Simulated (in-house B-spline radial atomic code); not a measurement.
# Ds²⁺: excited configurations in jj coupling, part 2 of 2

How much energy does it take to promote electrons of Ds²⁺ to other shells? Each configuration is solved by itself and compared with the reference.

Calculated with an in-house B-spline radial atomic code; Dirac-Coulomb Hartree-Fock. How much energy does it take to promote electrons of Ds²⁺ to other shells? Each configuration is solved by itself and compared with the reference. Earlier steps stand in the parts before.

## 5. 1s2 2s2 2p6 3s2 3p6 3d10 4s2 4p6 4d10 4f14 5s2 5p6 5d10 5f14 6s2 6p6 6d-2 6d+3 7s2 10f-1

Settings, as recorded:

```ini
Z = 110
electrons = 108.0
configuration = 1s2 2s2 2p6 3s2 3p6 3d10 4s2 4p6 4d10 4f14 5s2 5p6 5d10 5f14 6s2 6p6 6d-2 6d+3 7s2 10f-1
hamiltonian = dirac
method = hf
spin_polarised = False
nucleus = fermi
rms_radius = 6.0522139476378785
mass_number = 282
atomic_mass = 282.166174
speed_of_light = 137.035999084
```

Results of the run:

```text
{
  "status": "converged",
  "scf [iteration, energy, orbital gradient]": [
    [1, -45025.538517, 3.73],
    [2, -45033.648601, 0.325],
    [3, -45034.110734, 0.117],
    [4, -45034.1644569, 0.0464],
    [5, -45034.1720554, 0.0101],
    [6, -45034.1727248, 0.000938],
    [7, -45034.1727313, 3.94e-05],
    [8, -45034.1727314, 2.08e-05],
    [9, -45034.1727314, 2.05e-06],
    [10, -45034.1727314, 4.08e-07]
  ],
  "energy [hartree]": {"total": -45034.1727314, "kinetic": 62921.6597235, "nuclear": -123347.738663, "coulomb": 16041.6354482, "exact_exchange": -649.729240068},
  "breit [hartree]": {"gaunt": 82.55953, "retardation": -8.404089, "frequency_dependence": -2.352775},
  "qed [hartree]": {"self_energy": 78.63832, "uehling": -27.07972, "wichmann_kroll": 1.693724},
  "recoil [hartree]": 0.04331241,
  "total_with_corrections [hartree]": -44909.0744283,
  "orbitals [hartree, bohr; first row names the columns]": [
    ["name", "occ", "eps", "<r>"],
    ["1s1/2", 2.0, -6734.9813, 0.010168],
    ["2s1/2", 2.0, -1365.4963, 0.041708],
    ["2p1/2", 2.0, -1326.669, 0.032587],
    ["2p3/2", 4.0, -966.86337, 0.045581],
    ["3s1/2", 2.0, -368.63027, 0.11023],
    ["3p1/2", 2.0, -350.22456, 0.10218],
    ["3p3/2", 4.0, -262.99016, 0.12526],
    ["3d3/2", 4.0, -234.71879, 0.10702],
    ["3d5/2", 6.0, -219.54915, 0.11336],
    ["4s1/2", 2.0, -106.95162, 0.2368],
    ["4p1/2", 2.0, -98.039552, 0.23263],
    ["4p3/2", 4.0, -73.147249, 0.27416],
    ["4d3/2", 4.0, -59.328352, 0.26603],
    ["4d5/2", 6.0, -55.207298, 0.27736],
    ["4f5/2", 6.0, -37.077428, 0.25708],
    ["4f7/2", 8.0, -35.889266, 0.26236],
    ["5s1/2", 2.0, -28.812497, 0.47363],
    ["5p1/2", 2.0, -24.823495, 0.48299],
    ["5p3/2", 4.0, -17.885741, 0.56474],
    ["5d3/2", 4.0, -12.011035, 0.60172],
    ["5d5/2", 6.0, -10.993107, 0.62716],
    ["5f5/2", 6.0, -4.0105593, 0.73976],
    ["5f7/2", 8.0, -3.8051142, 0.75736],
    ["6s1/2", 2.0, -6.328825, 0.98201],
    ["6p1/2", 2.0, -4.8379769, 1.0512],
    ["6p3/2", 4.0, -3.35889, 1.2754],
    ["6d3/2", 2.0, -1.6649338, 1.6056],
    ["6d5/2", 3.0, -1.5518771, 1.6982],
    ["7s1/2", 2.0, -1.4109827, 2.2652],
    ["10f5/2", 1.0, -0.073744514, 28.408]
  ],
  "sum_r [bohr^k]": {"-1": 1122.083, "1": 82.04265, "2": 970.0847},
  "energy_minus_base [hartree]": 1.24891864,
  "energy_minus_base_with_corrections [hartree]": 1.24882564
}
```

Run time: 4.4 s. Hardware: 1 thread, shared host.

## 6. Run with 1s2 2s2 2p6 3s2 3p6 3d10 4s2 4p6 4d10 4f14 5s2 5p6 5d10 5f14 6s2 6p6 6d+5 7s2 8g+1

Settings, as recorded:

```ini
Z = 110
electrons = 108.0
configuration = 1s2 2s2 2p6 3s2 3p6 3d10 4s2 4p6 4d10 4f14 5s2 5p6 5d10 5f14 6s2 6p6 6d+5 7s2 8g+1
hamiltonian = dirac
method = hf
spin_polarised = False
nucleus = fermi
rms_radius = 6.0522139476378785
mass_number = 282
atomic_mass = 282.166174
speed_of_light = 137.035999084
```

Results of the run:

```text
{
  "status": "converged",
  "scf [iteration, energy, orbital gradient]": [
    [1, -45025.1081731, 3.73],
    [2, -45033.4927566, 0.323],
    [3, -45033.9299227, 0.117],
    [4, -45033.9821016, 0.0466],
    [5, -45033.9904431, 0.00995],
    [6, -45033.991027, 0.000895],
    [7, -45033.991033, 8.84e-05],
    [8, -45033.9910332, 5.39e-05],
    [9, -45033.9910333, 3.09e-06],
    [10, -45033.9910333, 5.13e-07]
  ],
  "energy [hartree]": {"total": -45033.9910333, "kinetic": 62921.2266772, "nuclear": -123343.091202, "coulomb": 16038.1911895, "exact_exchange": -650.317698269},
  "breit [hartree]": {"gaunt": 82.55722, "retardation": -8.404129, "frequency_dependence": -2.352906},
  "qed [hartree]": {"self_energy": 78.63925, "uehling": -27.07993, "wichmann_kroll": 1.693737},
  "recoil [hartree]": 0.04331294,
  "total_with_corrections [hartree]": -44908.8944802,
  "orbitals [hartree, bohr; first row names the columns]": [
    ["name", "occ", "eps", "<r>"],
    ["1s1/2", 2.0, -6735.0256, 0.010168],
    ["2s1/2", 2.0, -1365.5396, 0.041708],
    ["2p1/2", 2.0, -1326.7093, 0.032587],
    ["2p3/2", 4.0, -966.90924, 0.045581],
    ["3s1/2", 2.0, -368.67044, 0.11023],
    ["3p1/2", 2.0, -350.26394, 0.10218],
    ["3p3/2", 4.0, -263.03067, 0.12526],
    ["3d3/2", 4.0, -234.75451, 0.10702],
    ["3d5/2", 6.0, -219.59181, 0.11336],
    ["4s1/2", 2.0, -106.99135, 0.2368],
    ["4p1/2", 2.0, -98.075071, 0.23264],
    ["4p3/2", 4.0, -73.187824, 0.27416],
    ["4d3/2", 4.0, -59.360606, 0.26605],
    ["4d5/2", 6.0, -55.251037, 0.27734],
    ["4f5/2", 6.0, -37.114822, 0.25707],
    ["4f7/2", 8.0, -35.92982, 0.26236],
    ["5s1/2", 2.0, -28.85162, 0.47363],
    ["5p1/2", 2.0, -24.850658, 0.4831],
    ["5p3/2", 4.0, -17.92959, 0.56465],
    ["5d3/2", 4.0, -12.035995, 0.60197],
    ["5d5/2", 6.0, -11.041455, 0.62691],
    ["5f5/2", 6.0, -4.0382045, 0.73678],
    ["5f7/2", 8.0, -3.8503001, 0.7588],
    ["6s1/2", 2.0, -6.3604272, 0.98116],
    ["6p1/2", 2.0, -4.8036826, 1.0437],
    ["6p3/2", 4.0, -3.428719, 1.2764],
    ["6d5/2", 5.0, -1.5802455, 1.6882],
    ["7s1/2", 2.0, -1.4244361, 2.2547],
    ["8g9/2", 1.0, -0.070553312, 28.518]
  ],
  "sum_r [bohr^k]": {"-1": 1122.041, "1": 82.24725, "2": 977.665},
  "energy_minus_base [hartree]": 1.43061675,
  "energy_minus_base_with_corrections [hartree]": 1.4287738
}
```

Wall time 4.7 s (1 thread, shared host).

## 7. Run with 1s2 2s2 2p6 3s2 3p6 3d10 4s2 4p6 4d10 4f14 5s2 5p6 5d10 5f14 6s2 6p6 6d-2 6d+3 7s2 11s1

Settings, as recorded:

```ini
Z = 110
electrons = 108.0
configuration = 1s2 2s2 2p6 3s2 3p6 3d10 4s2 4p6 4d10 4f14 5s2 5p6 5d10 5f14 6s2 6p6 6d-2 6d+3 7s2 11s1
hamiltonian = dirac
method = hf
spin_polarised = False
nucleus = fermi
rms_radius = 6.0522139476378785
mass_number = 282
atomic_mass = 282.166174
speed_of_light = 137.035999084
```

Results of the run:

```text
{
  "status": "converged",
  "scf [iteration, energy, orbital gradient]": [
    [1, -45025.5877292, 3.73],
    [2, -45033.6865349, 0.325],
    [3, -45034.1536423, 0.117],
    [4, -45034.2079664, 0.0464],
    [5, -45034.2155751, 0.0101],
    [6, -45034.2162506, 0.000947],
    [7, -45034.2162571, 3.56e-05],
    [8, -45034.2162572, 1.76e-05],
    [9, -45034.2162572, 1.21e-06],
    [10, -45034.2162572, 8.18e-08]
  ],
  "energy [hartree]": {"total": -45034.2162572, "kinetic": 62921.7324359, "nuclear": -123349.594267, "coulomb": 16043.3759859, "exact_exchange": -649.730411731},
  "breit [hartree]": {"gaunt": 82.5596, "retardation": -8.404098, "frequency_dependence": -2.352772},
  "qed [hartree]": {"self_energy": 78.63843, "uehling": -27.07976, "wichmann_kroll": 1.693726},
  "recoil [hartree]": 0.04331247,
  "total_with_corrections [hartree]": -44909.1178221,
  "orbitals [hartree, bohr; first row names the columns]": [
    ["name", "occ", "eps", "<r>"],
    ["1s1/2", 2.0, -6734.9647, 0.010168],
    ["2s1/2", 2.0, -1365.4799, 0.041708],
    ["2p1/2", 2.0, -1326.6525, 0.032587],
    ["2p3/2", 4.0, -966.84695, 0.045581],
    ["3s1/2", 2.0, -368.61396, 0.11023],
    ["3p1/2", 2.0, -350.20822, 0.10218],
    ["3p3/2", 4.0, -262.97384, 0.12526],
    ["3d3/2", 4.0, -234.70244, 0.10702],
    ["3d5/2", 6.0, -219.53282, 0.11336],
    ["4s1/2", 2.0, -106.93534, 0.2368],
    ["4p1/2", 2.0, -98.023239, 0.23263],
    ["4p3/2", 4.0, -73.130943, 0.27416],
    ["4d3/2", 4.0, -59.312035, 0.26603],
    ["4d5/2", 6.0, -55.190986, 0.27736],
    ["4f5/2", 6.0, -37.061097, 0.25708],
    ["4f7/2", 8.0, -35.872953, 0.26236],
    ["5s1/2", 2.0, -28.79627, 0.47363],
    ["5p1/2", 2.0, -24.8072, 0.48299],
    ["5p3/2", 4.0, -17.869479, 0.56474],
    ["5d3/2", 4.0, -11.994735, 0.60172],
    ["5d5/2", 6.0, -10.976847, 0.62717],
    ["5f5/2", 6.0, -3.9942742, 0.73977],
    ["5f7/2", 8.0, -3.7888857, 0.75737],
    ["6s1/2", 2.0, -6.3128424, 0.982],
    ["6p1/2", 2.0, -4.8218983, 1.0512],
    ["6p3/2", 4.0, -3.3429635, 1.2755],
    ["6d3/2", 2.0, -1.6487993, 1.6054],
    ["6d5/2", 3.0, -1.5360741, 1.6982],
    ["7s1/2", 2.0, -1.3955193, 2.2643],
    ["11s1/2", 1.0, -0.11726838, 19.286]
  ],
  "sum_r [bohr^k]": {"-1": 1122.1, "1": 72.91924, "2": 471.1859},
  "energy_minus_base [hartree]": 1.20539287,
  "energy_minus_base_with_corrections [hartree]": 1.20543183
}
```

It took 4.2 s on 1 thread, shared host.

## 8. The excitation energies

The summary covers parts 1 to 2.

| net move | configuration | energy above the reference (eV) | with Breit, QED, recoil (eV) | largest <r> (bohr) |
| --- | --- | --- | --- | --- |
| 6d3/2, 7s → 11p1/2, 6d5/2 | 1s2 2s2 2p6 3s2 3p6 3d10 4s2 4p6 4d10 4f14 5s2 5p6 5d10 5f14 6s2 6p6 6d-3 6d+3 7s1 11p-1 | 28.859 | 28.735 | 21.3 |
| 2×6d3/2 → 11s, 6d5/2 | 1s2 2s2 2p6 3s2 3p6 3d10 4s2 4p6 4d10 4f14 5s2 5p6 5d10 5f14 6s2 6p6 6d-2 6d+3 7s2 11s1 | 32.800 | 32.801 | 19.3 |
| 2×6d3/2, 7s → 10g7/2, 2×6d5/2 | 1s2 2s2 2p6 3s2 3p6 3d10 4s2 4p6 4d10 4f14 5s2 5p6 5d10 5f14 6s2 6p6 6d-2 6d+4 7s1 10g-1 | 33.126 | 32.974 | 46.5 |
| 2×6d3/2 → 10f5/2, 6d5/2 | 1s2 2s2 2p6 3s2 3p6 3d10 4s2 4p6 4d10 4f14 5s2 5p6 5d10 5f14 6s2 6p6 6d-2 6d+3 7s2 10f-1 | 33.985 | 33.982 | 28.4 |
| 4×6d3/2 → 3×6d5/2, 8g9/2 | 1s2 2s2 2p6 3s2 3p6 3d10 4s2 4p6 4d10 4f14 5s2 5p6 5d10 5f14 6s2 6p6 6d+5 7s2 8g+1 | 38.929 | 38.879 | 28.5 |
| 5f5/2, 3×6d3/2 → 11s, 3×6d5/2 | 1s2 2s2 2p6 3s2 3p6 3d10 4s2 4p6 4d10 4f14 5s2 5p6 5d10 5f-5 5f+8 6s2 6p6 6d-1 6d+5 7s2 11s1 | 95.662 | 95.856 | 19.2 |

At the bottom stands 6d3/2, 7s → 11p1/2, 6d5/2 (28.859 eV), at the top 5f5/2, 3×6d3/2 → 11s, 3×6d5/2 (95.662 eV). Koopmans' estimate of the ionisation threshold is 29.186 eV; 5 configurations exceed it by over 2 % and could autoionise. These are averages over configurations, without correlation, not spectroscopic levels.
